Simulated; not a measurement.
# ClH8NOSi: search for a transition state

Wanted: the transition state of a ligand exchange through a proton shuttle (form Si1–N7, H6–O9, H2–H8 and break Si1–H2, H6–N7, H8–O9). The guess is relaxed with those distances held, a saddle search follows, and vibrations and two downhill relaxations check it.

Program: an electronic-structure code, Gaussian basis. Level of theory: PBE0-D4, def2-SVP first, then def2-TZVP. These are calculated values, not measurements.

190 further runs of the same task are left out: 190 set aside as unsound or not needed.

**1. The system as given**

The guess: 12 atoms, charge 0, spin multiplicity 1.

Atoms are counted from 1 here; the program's logs count them from 0.

Bond lengths: Si1–H3 1.453 Å, Si1–H4 1.498 Å, Si1–Cl5 2.037 Å, Si1–N7 1.833 Å, H6–N7 1.293 Å, H6–O9 1.225 Å, N7–H10 1.010 Å, N7–H11 1.012 Å, O9–H12 0.960 Å. Angles: H3–Si1–H4 99.0°, H3–Si1–Cl5 129.5°, H3–Si1–N7 117.8°, H4–Si1–Cl5 96.7°, H4–Si1–N7 96.8°, Cl5–Si1–N7 107.4°, N7–H6–O9 164.4°, Si1–N7–H6 110.1°, Si1–N7–H10 110.6°, Si1–N7–H11 112.6°, H6–N7–H10 105.7°, H6–N7–H11 110.1°, H10–N7–H11 107.5°, H6–O9–H12 107.8°.

As a file:

```
Si   -1.1072   -0.0637   -0.7529
H     0.1042   -1.5274   -0.2014
H    -1.0058   -0.7805   -2.0129
H    -2.0004    1.0556   -1.1920
Cl   -2.1432   -0.5465    0.9327
H     1.0768    0.3220    0.5655
N     0.3127    0.9779   -0.2454
H     0.9224   -1.3508    0.4994
O     1.6504   -0.5600    1.1932
H     0.8897    1.2039   -1.0430
H     0.0235    1.8503    0.1791
H     1.2769   -0.5808    2.0777
```

Distances that are to change: Si1–N7 1.83 Å, H6–O9 1.23 Å, H2–H8 1.09 Å, Si1–H2 1.98 Å, H6–N7 1.29 Å, H8–O9 1.28 Å.

**2. Relaxing the guess with the reacting distances held**

hold/in.yaml reads:

```yaml
crystal:
  periodic: [false, false, false]
  atoms:
    - {symbol: Si, position_ang: [-1.107200, -0.063700, -0.752900]}
    - {symbol: H, position_ang: [0.104200, -1.527400, -0.201400]}
    - {symbol: H, position_ang: [-1.005800, -0.780500, -2.012900]}
    - {symbol: H, position_ang: [-2.000400, 1.055600, -1.192000]}
    - {symbol: Cl, position_ang: [-2.143200, -0.546500, 0.932700]}
    - {symbol: H, position_ang: [1.076800, 0.322000, 0.565500]}
    - {symbol: N, position_ang: [0.312700, 0.977900, -0.245400]}
    - {symbol: H, position_ang: [0.922400, -1.350800, 0.499400]}
    - {symbol: O, position_ang: [1.650400, -0.560000, 1.193200]}
    - {symbol: H, position_ang: [0.889700, 1.203900, -1.043000]}
    - {symbol: H, position_ang: [0.023500, 1.850300, 0.179100]}
    - {symbol: H, position_ang: [1.276900, -0.580800, 2.077700]}
basis:
  gaussian: {orbitals: def2-SVP}
hamiltonian: {xc: pbe0, dispersion: d4}
relax: {f_tol: 0.04, max_steps: 150, escape_saddle: false, constraints: [{distance: [0, 6]}, {distance: [5, 8]}, {distance: [1, 7]}, {distance: [0, 1]}, {distance: [5, 6]}, {distance: [7, 8]}]}
```

The run is started by

```sh
> dft run in.yaml --threads 4 --pin off --events-out ev --progress --plain --max-ram 9574MiB
```

Further steps of the session: Force constants to start from; Saddle search in the small basis; Saddle search in triple zeta; Checking the order of the point; Relaxing after a step of 0.30 Å one way along the mode; Relaxing after a step of 0.30 Å the other way along the mode.

What does the calculation give? Wanted: imaginary mode; barrier from the start side; barrier from the end side; energy of the step; pairs that change; zero-point energy at the saddle.

The runs gave:

| quantity | value |
| --- | --- |
| imaginary mode | 1469i cm⁻¹ |
| barrier from the start side | 1.564 eV |
| barrier from the end side | 1.629 eV |
| energy of the step | -0.065 eV |
| pairs that change | Si1–N7 formed, H2–H8 formed, H6–O9 formed, Si1–H2 broken, H6–N7 broken, H8–O9 broken |
| zero-point energy at the saddle | 2.296 eV |

What this shows: The point has a single imaginary mode (1469i cm⁻¹), as a transition state must. The two relaxations end on the structures that were planned. At PBE0-D4/def2-TZVP the electronic barrier is 1.564 eV, about 61 kT at 298 K, and the step runs 0.065 eV downhill. With so stiff a mode tunnelling counts: Wigner's rough correction is a factor of 3.1 at 298 K. A step off the saddle overshot and began above it in energy, so the link to its end is likely but not proven.

Timing: 198 of the runs behind this (inputs of 2 to 12 atoms) took 0.05 s to 2.1 min of wall time each (median 0.75 s), on 4 threads of Arm Neoverse V2. For example: PBE0-D4/def2-TZVP relaxation (6 runs, 2 to 7 atoms), 0.1 to 8.5 s each; PBE0-D4/def2-SVP (5 runs, 12 atoms), 0.75 to 54 s each; PBE0-D4/def2-TZVP vibrational analysis (9 runs, 2 to 12 atoms), 0.15 s to 2 min each; PBE0-D4/def2-TZVP (2 runs, 12 atoms), 43 to 92 s each. Each time covers all that its run computed. The hosts were shared, and the program was a development build.
